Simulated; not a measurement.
# Mg16Si8O32 slab, Mg16Si8CO34 slab: relaxing the atoms and single point, part 2 of 3

Aim: for Mg16Si8O32 slab, Mg16Si8CO34 slab, 4 runs in a chain (relaxing the atoms and single point).

DFT PBE+D3(BJ), scalar-relativistic, plane waves, PAW, and further levels as typed in the inputs. The steps go on from the part before.

**3. Relaxing the atoms: Mg16Si8CO34 slab**

It takes the final geometry of step 2: O, C, O added; 1 atom is moved.

input.yaml

```yaml
crystal:
  lattice:
    - [9.512, 0.0, 0.0]
    - [0.0, 11.96, 0.0]
    - [0.0, 0.0, 21.5441564]
  atoms:
    - { symbol: Mg, position: [-0.0016131653, 0.0023753216, 0.4988948468] }
    - { symbol: Mg, position: [-0.0016131653, 0.2476246784, 0.4988948468] }
    - { symbol: Mg, position: [0.2215624119, 0.375, 0.5816240099] }
    - { symbol: Mg, position: [0.25425, 0.125, 0.3945385395] }
    - { symbol: Si, position: [0.2098122475, 0.125, 0.5434356459] }
    - { symbol: Si, position: [0.2897470371, 0.375, 0.4541280609] }
    - { symbol: O, position: [0.377212202, 0.125, 0.5361428421] }
    - { symbol: O, position: [0.1229103641, 0.375, 0.4638441023] }
    - { symbol: O, position: [0.372386014, 0.375, 0.5240485737] }
    - { symbol: O, position: [0.132257674, 0.125, 0.4701601018] }
    - { symbol: O, position: [0.1382911946, 0.015322363, 0.5756710071] }
    - { symbol: O, position: [0.36125, 0.26655, 0.4227279236] }
    - { symbol: O, position: [0.36125, 0.48345, 0.4227279236] }
    - { symbol: O, position: [0.1382911946, 0.234677637, 0.5756710071] }
    - { symbol: Mg, position: [-0.0016131653, 0.5023753216, 0.4988948468] }
    - { symbol: Mg, position: [-0.0016131653, 0.7476246784, 0.4988948468] }
    - { symbol: Mg, position: [0.2215624119, 0.875, 0.5816240099] }
    - { symbol: Mg, position: [0.25425, 0.625, 0.3945385395] }
    - { symbol: Si, position: [0.2098122475, 0.625, 0.5434356459] }
    - { symbol: Si, position: [0.2897470371, 0.875, 0.4541280609] }
    - { symbol: O, position: [0.377212202, 0.625, 0.5361428421] }
    - { symbol: O, position: [0.1229103641, 0.875, 0.4638441023] }
    - { symbol: O, position: [0.372386014, 0.875, 0.5240485737] }
    - { symbol: O, position: [0.132257674, 0.625, 0.4701601018] }
    - { symbol: O, position: [0.1382911946, 0.515322363, 0.5756710071] }
    - { symbol: O, position: [0.36125, 0.76655, 0.4227279236] }
    - { symbol: O, position: [0.36125, 0.98345, 0.4227279236] }
    - { symbol: O, position: [0.1382911946, 0.734677637, 0.5756710071] }
    - { symbol: Mg, position: [0.4983868347, 0.0023753216, 0.4988948468] }
    - { symbol: Mg, position: [0.4983868347, 0.2476246784, 0.4988948468] }
    - { symbol: Mg, position: [0.7215624119, 0.375, 0.5816240099] }
    - { symbol: Mg, position: [0.75425, 0.125, 0.3945385395] }
    - { symbol: Si, position: [0.7098122475, 0.125, 0.5434356459] }
    - { symbol: Si, position: [0.7897470371, 0.375, 0.4541280609] }
    - { symbol: O, position: [0.877212202, 0.125, 0.5361428421] }
    - { symbol: O, position: [0.6229103641, 0.375, 0.4638441023] }
    - { symbol: O, position: [0.872386014, 0.375, 0.5240485737] }
    - { symbol: O, position: [0.632257674, 0.125, 0.4701601018] }
    - { symbol: O, position: [0.6382911946, 0.015322363, 0.5756710071] }
    - { symbol: O, position: [0.86125, 0.26655, 0.4227279236] }
    - { symbol: O, position: [0.86125, 0.48345, 0.4227279236] }
    - { symbol: O, position: [0.6382911946, 0.234677637, 0.5756710071] }
    - { symbol: Mg, position: [0.4983868347, 0.5023753216, 0.4988948468] }
    - { symbol: Mg, position: [0.4983868347, 0.7476246784, 0.4988948468] }
    - { symbol: Mg, position: [0.7215624119, 0.875, 0.5816240099] }
    - { symbol: Mg, position: [0.75425, 0.625, 0.3945385395] }
    - { symbol: Si, position: [0.7098122475, 0.625, 0.5434356459] }
    - { symbol: Si, position: [0.7897470371, 0.875, 0.4541280609] }
    - { symbol: O, position: [0.877212202, 0.625, 0.5361428421] }
    - { symbol: O, position: [0.6229103641, 0.875, 0.4638441023] }
    - { symbol: O, position: [0.872386014, 0.875, 0.5240485737] }
    - { symbol: O, position: [0.632257674, 0.625, 0.4701601018] }
    - { symbol: O, position: [0.6382911946, 0.515322363, 0.5756710071] }
    - { symbol: O, position: [0.86125, 0.76655, 0.4227279236] }
    - { symbol: O, position: [0.86125, 0.98345, 0.4227279236] }
    - { symbol: O, position: [0.6382911946, 0.734677637, 0.5756710071] }
    - { symbol: O, position: [0.2499552145, 0.3800167224, 0.6913316132] }
    - { symbol: C, position: [0.3403673255, 0.391722408, 0.7238230224] }
    - { symbol: O, position: [0.434984651, 0.4084448161, 0.7563144315] }
scf:
  occupations: { method: gaussian, width: 0.02 }
output:
  forces: true
hamiltonian:
  xc: pbe
  dispersion: d3bj
kpoints:
  mp_grid: { grid: [2, 2, 1] }
efield:
  axis: 3
  dipole_correction: true
relax:
  f_tol: 0.01
  max_steps: 90
  constraints: [{ sites: [3, 11, 12, 17, 25, 26, 31, 39, 40, 45, 53, 54] }]
```

On the command line:

```console
dft run input.yaml --threads 8 --pin off --max-ram 12288MiB --backend cpu --events-out ev --progress --plain --runs-dir out
```

Log:

```text
Warning: RAYON_NUM_THREADS=8 ignored (pool sized by the plan → 8); use --threads N
Engine: dft, aarch64-unknown-linux-gnu
Pseudopotentials: kind: paw
Pseudopotential: Mg, paw, valence charge 10, recommended cutoff 420 eV (normal), Mg.paw
Pseudopotential: Si, paw, valence charge 4, recommended cutoff 420 eV (normal), Si.paw
Pseudopotential: O, paw, valence charge 6, recommended cutoff 420 eV (normal), O.paw
Pseudopotential: C, paw, valence charge 4, recommended cutoff 420 eV (normal), C.paw
Functional definition: PBE
  parameter kappa = 0.804
  parameter beta = 0.06672455060314922
  exchange = pbe_x(kappa = kappa, mu = beta*pi^2/3)
  correlation = pbe_c(beta = beta)
Crystal: 59 atoms, lattice volume = 2450.939 Å³
Basis set: ecut = 420 eV, 47793 PW (Γ), exchange–correlation on 128×160×300 points (8 copies of the dense FFT grid, shifted against one another)
Bands: 259, of which v1, the nominal top of the filled ones, is band 200 counted from 1 (199 counted from 0)
Symmetry: 1 space group operations
Space group: P1 (ITA 1), of the structure as read, at distance tolerance 1.3e-4 Å
k-points: 4
Non-local potential: Mg, projectors of the file, l = 0: 3, l = 1: 2, l = 2: 1
Non-local potential: Si, projectors of the file, l = 0: 2, l = 1: 2, l = 2: 2
Non-local potential: O, projectors of the file, l = 0: 2, l = 1: 2, l = 2: 1
Non-local potential: C, projectors of the file, l = 0: 2, l = 1: 2, l = 2: 1
PAW form: soft (Blöchl's): semilocal exchange-correlation on the pseudo side does not see the compensation charge
PAW one-centre angular grid: Mg, 110 points (default); XC on 64 Gauss nodes
PAW one-centre angular grid: Si, 110 points (default); XC on 64 Gauss nodes
PAW one-centre angular grid: O, 110 points (default); XC on 64 Gauss nodes
PAW one-centre angular grid: C, 110 points (default); XC on 64 Gauss nodes
Initial density: superposition of atomic densities (neutral atoms: chi_scale 0, normalization atom), corrected by the library's trained network
Initial wavefunctions: pseudopotential atomic-orbital guess
Functional: x = pbe(κ = 0.804, μ = 0.2195149727645171), c = pbe(β = 0.06672455060314922)
SCF iter   1: F=—  HF=-55478.410079 eV  |F-HF|=—  |Δ(HF+E_count)|=         —  Δρ=2.15e-3  dr2=2.23e-1  ethr=1.77e-3  p=-1.332 e·Å  D=-9.84e-2 V/Å  ΔV_dip=2.12 eV  dr2_dipole=1.26e-4  V_vac-E_F(+/−)=4.98/2.86 eV  ⟨swp⟩=7.0  Hψ=4614  notcnv=0  defer=122
efield: sawtooth ramp at fractional position 0.0254 (placed from the atoms, in the widest stretch of the axis that holds none; the zero of the levels goes with the place), width 0.1000; the density the first Hamiltonian is built on has a dipole p = -1.332 e·Å; the dipole correction subtracts the counter field D = -9.84e-2 V/Å, which shifts the + side's vacuum level by +2.12 eV against the − side's; the planar-averaged density in the ramp window peaks in size at 1.5e-5 e/Å³
preconditioner: auto → Resta (q_TF=auto, 2.017 Å⁻¹)  ε∞=1.9  [insulator: Δε(μ)=1.834 eV  Ē_g=12.662 eV  σ=0.020 eV  W_gap=1.00  n_scr=320 (ndim 8)  ℏωp=12.3 eV  f_vac=0.701  D(μ)=0.00/eV (n_scr^D=0)  ε∞_Penn≈1.9  vacuum switching on, ρ_ref=1.2e-2 e/Å³]
SCF iter   2: F=—  HF=-55478.368454 eV  |F-HF|=—  |Δ(HF+E_count)|=   4.16e-2  Δρ=1.23e-3  dr2=3.96e-2  ethr=5.58e-5  p=-1.291 e·Å  D=-9.53e-2 V/Å  ΔV_dip=2.05 eV  dr2_dipole=1.59e-4  V_vac-E_F(+/−)=4.77/2.71 eV  ⟨swp⟩=3.0  Hψ=2171  notcnv=0  defer=220
SCF iter   3: F=—  HF=-55478.366576 eV  |F-HF|=—  |Δ(HF+E_count)|=   1.88e-3  Δρ=6.86e-4  dr2=1.33e-2  ethr=9.89e-6  p=-1.253 e·Å  D=-9.25e-2 V/Å  ΔV_dip=1.99 eV  dr2_dipole=1.17e-5  V_vac-E_F(+/−)=4.64/2.65 eV  ⟨swp⟩=3.0  Hψ=1756  notcnv=0  defer=220
SCF iter   4: F=—  HF=-55478.366455 eV  |F-HF|=—  |Δ(HF+E_count)|=   1.21e-4  Δρ=3.55e-4  dr2=2.82e-3  ethr=3.32e-6  p=-1.249 e·Å  D=-9.22e-2 V/Å  ΔV_dip=1.99 eV  dr2_dipole=1.97e-6  V_vac-E_F(+/−)=4.59/2.60 eV  ⟨swp⟩=3.0  Hψ=1453  notcnv=0  defer=220
SCF iter   5: F=—  HF=-55478.366152 eV  |F-HF|=—  |Δ(HF+E_count)|=   3.04e-4  Δρ=1.10e-4  dr2=2.81e-4  ethr=7.04e-7  p=-1.244 e·Å  D=-9.19e-2 V/Å  ΔV_dip=1.98 eV  dr2_dipole=1.64e-6  V_vac-E_F(+/−)=4.56/2.59 eV  ⟨swp⟩=3.0  Hψ=1433  notcnv=0  defer=220
SCF iter   6: F=—  HF=-55478.367770 eV  |F-HF|=—  |Δ(HF+E_count)|=   1.62e-3  Δρ=2.96e-5  dr2=1.65e-5  ethr=7.01e-8  p=-1.246 e·Å  D=-9.20e-2 V/Å  ΔV_dip=1.98 eV  dr2_dipole=1.02e-7  V_vac-E_F(+/−)=4.56/2.58 eV  ⟨swp⟩=3.0  Hψ=1440  notcnv=0  defer=220
SCF iter   7: F=—  HF=-55478.367778 eV  |F-HF|=—  |Δ(HF+E_count)|=   8.70e-6  Δρ=1.28e-5  dr2=2.72e-6  ethr=6.25e-10  p=-1.247 e·Å  D=-9.21e-2 V/Å  ΔV_dip=1.98 eV  dr2_dipole=4.02e-8  V_vac-E_F(+/−)=4.56/2.58 eV  ⟨swp⟩=5.0  Hψ=3318  notcnv=0
SCF iter   8: F=-55478.367781 eV  HF=-55478.367780 eV  |F-HF|=1.12e-7  |Δ(HF+E_count)|=   2.14e-6  Δρ=3.72e-6  dr2=2.68e-7  ethr=6.25e-10  p=-1.248 e·Å  D=-9.21e-2 V/Å  ΔV_dip=1.98 eV  dr2_dipole=2.25e-10  V_vac-E_F(+/−)=4.56/2.58 eV  ⟨swp⟩=4.0  Hψ=3098  notcnv=0
SCF 1 converged in 8 iterations: F = -55478.367781 eV  dr2 = 2.68e-7
relax step   1: F+E_penalty+E_count = -55478.36778053 eV  Δ(F+E_penalty+E_count) = +0.000e0 eV  max|allowed force component| = 4.974e0 eV/Å  Δτ_max = 0.0000 Å  (8 SCF iters, dr2 threshold 2.50e-6 eV, accepted)
[... from here on, the SCF cycles and remarks between the steps are left out, and one step in 5 is shown ...]
relax step   2: F+E_penalty+E_count = -55478.58697252 eV  Δ(F+E_penalty+E_count) = -2.192e-1 eV  max|allowed force component| = 6.927e-1 eV/Å  Δτ_max = 0.1947 Å  (6 SCF iters, dr2 threshold 1.00e-4 eV, accepted)
relax step   5: F+E_penalty+E_count = -55478.70619899 eV  Δ(F+E_penalty+E_count) = -3.021e-2 eV  max|allowed force component| = 3.001e-1 eV/Å  Δτ_max = 0.1942 Å  (6 SCF iters, dr2 threshold 3.72e-5 eV, accepted)
relax step  10: F+E_penalty+E_count = -55478.80214783 eV  Δ(F+E_penalty+E_count) = -1.741e-2 eV  max|allowed force component| = 2.501e-1 eV/Å  Δτ_max = 0.1937 Å  (6 SCF iters, dr2 threshold 2.26e-5 eV, accepted)
relax step  15: F+E_penalty+E_count = -55478.85411002 eV  Δ(F+E_penalty+E_count) = -6.698e-3 eV  max|allowed force component| = 1.205e-1 eV/Å  Δτ_max = 0.1000 Å  (9 SCF iters, accepted)
relax step  20: F+E_penalty+E_count = -55478.85546242 eV  Δ(F+E_penalty+E_count) = -1.053e-8 eV  max|allowed force component| = 2.858e-2 eV/Å  Δτ_max = 0.0000 Å  (7 SCF iters, accepted)
relax step  23: F+E_penalty+E_count = -55478.85568514 eV  Δ(F+E_penalty+E_count) = -3.018e-5 eV  max|allowed force component| = 5.461e-3 eV/Å  Δτ_max = 0.0138 Å  (6 SCF iters, accepted)
NSCF: frozen V_eff on 4 k-points
[... 1 line left out ...]
SCF converged after 6 iterations
Free energy (F): -55478.855685 eV
Harris-Foulkes:  -55478.855685 eV  (|F-HF|=2.76e-8)
Internal energy: -55478.855685 eV  (E = F + TS)
E sigma→0 (E₀):  -55478.855685 eV
Fermi energy:    -1.113033 eV
Dipole field:    D = -0.087843 V/Å  (p = -1.189806 e·Å, saw-weighted, corrected)
Work function:   Φ+ = 4.4733 eV   Φ− = 2.5808 eV
Levels:          The Fermi level and band energies are counted from a zero that moves with the ramp; work functions are not
--- Per-component energies (eV) ---
  E_band       = -8694.523387
  E_kinetic    = 7734.620157
  E_local      = -302796.247970  (includes V_loc(G=0)·N_el)
  E_nonlocal   = 3378.724880
  E_hartree    = 144513.658509
  E_xc         = -3505.626545
  E_vxc        = -4290.004072  (∫ρ·V_xc dr)
  E_paw        = -14266.459923  (= ΣΔE_a)
  E_vpaw       = -1695.060629  (= ΣTr[D̂ρ^β])
  E_aug_tail   = 0.085656  (compensation charges beyond the density's cutoff)
  E_efield     = 0.052258  (sawtooth field / dipole correction)
  E_vefield    = -53.956111  (∫n·V_field dr)
  E_ewald      = 109470.400842
  E_disp       = -8.063548  (pairwise vdW)
  E_smearing   = -0.000000  (= −TS)
  E_closure    = 0.000000  (closes the sum)
  Σ components = -55478.855685   (vs F -55478.855685, Δ=0.00e0)
--- Forces (eV/Å), atoms counted from 1 ---
  atom   1  Mg    -0.00048327     0.00069017     0.00078040
  atom   2  Mg    -0.00033845    -0.00068408     0.00116655
  atom   3  Mg    -0.00262414     0.00075630    -0.00097339
  atom   4  Mg     1.14085381     0.07437873     3.30138895
  atom   5  Si     0.00041840    -0.00006379    -0.00065602
  atom   6  Si    -0.00016364    -0.00000171     0.00118940
  atom   7  O     -0.00083625     0.00042369     0.00001856
  atom   8  O     -0.00021362     0.00004144     0.00033765
  atom   9  O      0.00030042     0.00000330    -0.00125804
  atom  10  O      0.00109758     0.00021712    -0.00052073
  atom  11  O     -0.00056982     0.00048500     0.00000792
  atom  12  O     -0.56885065    -2.20156278    -1.69955784
  atom  13  O     -0.56908809     2.20112366    -1.69949953
  atom  14  O     -0.00031282     0.00048714    -0.00043987
  atom  15  Mg    -0.00063900     0.00036327     0.00105677
  atom  16  Mg    -0.00026256    -0.00034220     0.00080197
  atom  17  Mg    -0.00003083    -0.00026284     0.00074913
  atom  18  Mg     1.14110307    -0.07430077     3.30067448
  atom  19  Si     0.00051267    -0.00008495    -0.00095251
  atom  20  Si    -0.00089844     0.00010659    -0.00083386
  atom  21  O     -0.00126150     0.00011184    -0.00028831
  atom  22  O     -0.00017928    -0.00012697    -0.00028796
  atom  23  O      0.00114267     0.00014309     0.00008190
  atom  24  O      0.00046735    -0.00011670     0.00025183
  atom  25  O      0.00009776    -0.00081607    -0.00004613
  atom  26  O     -0.55327325    -2.11128686    -1.60569780
  atom  27  O     -0.55319839     2.11133259    -1.60568802
  atom  28  O     -0.00063864    -0.00001617     0.00000290
  atom  29  Mg    -0.00005511     0.00021047     0.00008433
  atom  30  Mg    -0.00033567    -0.00151112    -0.00051438
  atom  31  Mg     0.00175846     0.00003479    -0.00092948
  atom  32  Mg     1.14670943     0.06735431     3.32553172
  atom  33  Si    -0.00065609     0.00061677    -0.00400472
  atom  34  Si     0.00270299    -0.00003579     0.00244392
  atom  35  O      0.00000232    -0.00053446    -0.00043288
  atom  36  O     -0.00122768    -0.00006976     0.00110122
  atom  37  O     -0.00202499    -0.00027888     0.00028572
  atom  38  O      0.00249807    -0.00009912     0.00150081
  atom  39  O     -0.00043971    -0.00071595     0.00079278
  atom  40  O     -0.59819598    -2.23757898    -1.71700919
  atom  41  O     -0.59834824     2.23783114    -1.71730185
  atom  42  O     -0.00018519    -0.00039462    -0.00088850
  atom  43  Mg    -0.00029682     0.00154077    -0.00006071
  atom  44  Mg    -0.00022671    -0.00045600     0.00030839
  atom  45  Mg     0.00032044     0.00022459     0.00068209
  atom  46  Mg     1.14670969    -0.06725482     3.32540255
  atom  47  Si    -0.00117211    -0.00037540    -0.00291355
  atom  48  Si    -0.00070122    -0.00014372    -0.00166952
  atom  49  O      0.00054414     0.00035595    -0.00072102
  atom  50  O     -0.00025683     0.00034272    -0.00045011
  atom  51  O      0.00165020    -0.00000326     0.00029217
  atom  52  O      0.00266464     0.00006703     0.00112290
  atom  53  O      0.00014340    -0.00028891     0.00030197
  atom  54  O     -0.56771978    -2.12337336    -1.60410526
  atom  55  O     -0.56775720     2.12338527    -1.60400895
  atom  56  O      0.00006678     0.00008720     0.00024551
  atom  57  O      0.00425368     0.00029648     0.00288929
  atom  58  C     -0.00546139    -0.00228864    -0.00221145
  atom  59  O      0.00294337     0.00218086     0.00253408
  max |Σ_I F_I| component: 1.24e-4 eV/Å
--- Band table (eV) ---
[... 4 lines left out ...]
--- Relaxed structure (23 steps of the walk, 19 accepted, 0 SCFs on fresh bases) ---
  F+E_penalty+E_count = -55478.85568514 eV   max|allowed force component| = 5.461e-3 eV/Å
  atoms:
    - { symbol: Mg, position: [-0.0020951448023973475, 0.0036174281620652833, 0.4995288951492285] }
    - { symbol: Mg, position: [9.89229885676022e-5, 0.2490848260167711, 0.4981967599213333] }
    - { symbol: Mg, position: [0.22995462970043096, 0.37500717856013244, 0.5865394872737271] }
    - { symbol: Mg, position: [0.25425, 0.125, 0.3945385395] }
    - { symbol: Si, position: [0.2099491202244573, 0.12664012169291855, 0.5434898584030596] }
    - { symbol: Si, position: [0.2882616446366881, 0.37499925702696724, 0.4537760823271771] }
    - { symbol: O, position: [0.37757714044656965, 0.12618303854183047, 0.5364946144333832] }
    - { symbol: O, position: [0.12096459268405685, 0.37499956625489667, 0.46007301844832676] }
    - { symbol: O, position: [0.3706924845012882, 0.3749982248997301, 0.5235081291898918] }
    - { symbol: O, position: [0.1325120912273829, 0.12479945941338064, 0.4701542697692727] }
    - { symbol: O, position: [0.1384067122175731, 0.01742067065495635, 0.5763330553057928] }
    - { symbol: O, position: [0.36125, 0.26655, 0.42272792360000006] }
    - { symbol: O, position: [0.36125, 0.48345000000000005, 0.42272792360000006] }
    - { symbol: O, position: [0.13913052085589644, 0.23755525302160563, 0.5745234554238273] }
    - { symbol: Mg, position: [9.765050609586307e-5, 0.5009223110151707, 0.4981933354212995] }
    - { symbol: Mg, position: [-0.002097433377902389, 0.7463823734029564, 0.4995267890068122] }
    - { symbol: Mg, position: [0.21713373355795576, 0.8750010110177083, 0.5795471027563883] }
    - { symbol: Mg, position: [0.25425, 0.625, 0.3945385395] }
    - { symbol: Si, position: [0.2099470749729166, 0.623360014735704, 0.5434856068859913] }
    - { symbol: Si, position: [0.290584769272705, 0.8750000662947423, 0.45446086430752886] }
    - { symbol: O, position: [0.3775764725377337, 0.623806276673007, 0.5364953299892941] }
    - { symbol: O, position: [0.1240908781419733, 0.8750026082326059, 0.46604844925236527] }
    - { symbol: O, position: [0.37315431978222224, 0.8749984498352115, 0.5244040295030278] }
    - { symbol: O, position: [0.1325144662391386, 0.6252062181431087, 0.47014744086208016] }
    - { symbol: O, position: [0.13910647920675695, 0.5124480250486397, 0.5745113691367799] }
    - { symbol: O, position: [0.36125, 0.76655, 0.42272792360000006] }
    - { symbol: O, position: [0.36125, 0.9834500000000002, 0.42272792360000006] }
    - { symbol: O, position: [0.1384089111293363, 0.7325789116770619, 0.5763297668097931] }
    - { symbol: Mg, position: [0.49776988624168017, 0.00342784578913356, 0.4994637460979032] }
    - { symbol: Mg, position: [0.4984230358094211, 0.24891442150472395, 0.4980786407418751] }
    - { symbol: Mg, position: [0.7297645773999427, 0.3749995874697932, 0.5839367706160672] }
    - { symbol: Mg, position: [0.75425, 0.125, 0.3945385395] }
    - { symbol: Si, position: [0.7096032899879068, 0.12651487586859203, 0.5435184432080225] }
    - { symbol: Si, position: [0.7892013011854319, 0.374999890586443, 0.4538118900106629] }
    - { symbol: O, position: [0.8770325549753126, 0.12667134382649736, 0.5362794907908288] }
    - { symbol: O, position: [0.6221841934540419, 0.3749993339931193, 0.4620691795785513] }
    - { symbol: O, position: [0.8728131168572275, 0.37500422516290094, 0.5235041231235448] }
    - { symbol: O, position: [0.632146821472312, 0.12520836132659072, 0.47030621629595215] }
    - { symbol: O, position: [0.6383072583710918, 0.017371372115547484, 0.5764506581681922] }
    - { symbol: O, position: [0.86125, 0.26655, 0.42272792360000006] }
    - { symbol: O, position: [0.86125, 0.48345000000000005, 0.42272792360000006] }
    - { symbol: O, position: [0.6383518301963426, 0.23722746244211884, 0.5753000545034672] }
    - { symbol: Mg, position: [0.4984206949125168, 0.5010816540774029, 0.4980728221704929] }
    - { symbol: Mg, position: [0.49776404210544983, 0.746570385590549, 0.4994625550143438] }
    - { symbol: Mg, position: [0.7173821140172082, 0.8749953859090486, 0.5796105545072497] }
    - { symbol: Mg, position: [0.75425, 0.625, 0.3945385395] }
    - { symbol: Si, position: [0.7095941988333625, 0.6234865478978164, 0.5435153424598959] }
    - { symbol: Si, position: [0.7907561864604836, 0.8750002669159103, 0.4544997065141622] }
    - { symbol: O, position: [0.8770222500146932, 0.6233351924585403, 0.5362789780297595] }
    - { symbol: O, position: [0.6242532001170414, 0.8749952770397933, 0.46614933212269755] }
    - { symbol: O, position: [0.8732761964046073, 0.8749997869376218, 0.5244344431605676] }
    - { symbol: O, position: [0.632140319505061, 0.6247917060960393, 0.4703048538390521] }
    - { symbol: O, position: [0.6383421335755788, 0.5127708547250344, 0.5752957820318914] }
    - { symbol: O, position: [0.86125, 0.76655, 0.42272792360000006] }
    - { symbol: O, position: [0.86125, 0.9834500000000002, 0.42272792360000006] }
    - { symbol: O, position: [0.6382913699480629, 0.7326252022928402, 0.5764528895953543] }
    - { symbol: O, position: [0.3710061634329225, 0.3752662114232778, 0.6678211740811477] }
    - { symbol: C, position: [0.4916500731704513, 0.37512172168212815, 0.6788739125120448] }
    - { symbol: O, position: [0.6101740676738888, 0.3749381131258452, 0.6924982575887586] }
```

Wall time 6.5 min (8 threads of Arm Neoverse V2, shared host); peak memory 9.8 GiB.

Relaxation path:

| step | E - E(step 1) (eV/cell) | largest force component (eV/Å) |
| --- | --- | --- |
| 1 | 0.0000 | 4.9744 |
| 2 | -0.2192 | 0.6927 |
| 3 | -0.2647 | 0.3430 |
| 4 | -0.3082 | 0.3894 |
| 5 | -0.3384 | 0.3001 |
| 6 | -0.3604 | 0.2974 |
| 7 | -0.3789 | 0.1198 |
| 8 | -0.3979 | 0.2050 |
| 9 | -0.4170 | 0.1755 |
| 10 | -0.4344 | 0.2501 |
| 11 | -0.4517 | 0.3379 |
| 12 | -0.4676 | 0.4179 |
| 13 | -0.4796 | 0.4588 |
| 14 | -0.3703 | 1.3455 |
| 15 | -0.4863 | 0.1205 |
| 16 | -0.4863 | 0.0781 |
| 17 | -0.4869 | 0.0649 |
| 18 | -0.4877 | 0.0285 |
| 19 | -0.4877 | 0.0401 |
| 20 | -0.4877 | 0.0286 |
| 21 | -0.4877 | 0.0404 |
| 22 | -0.4879 | 0.0079 |
| 23 | -0.4879 | 0.0055 |

Step 1 is the start. Steps 14, 16, 19, 21 were tried and not accepted.

(Continued in part 3 of 3.)
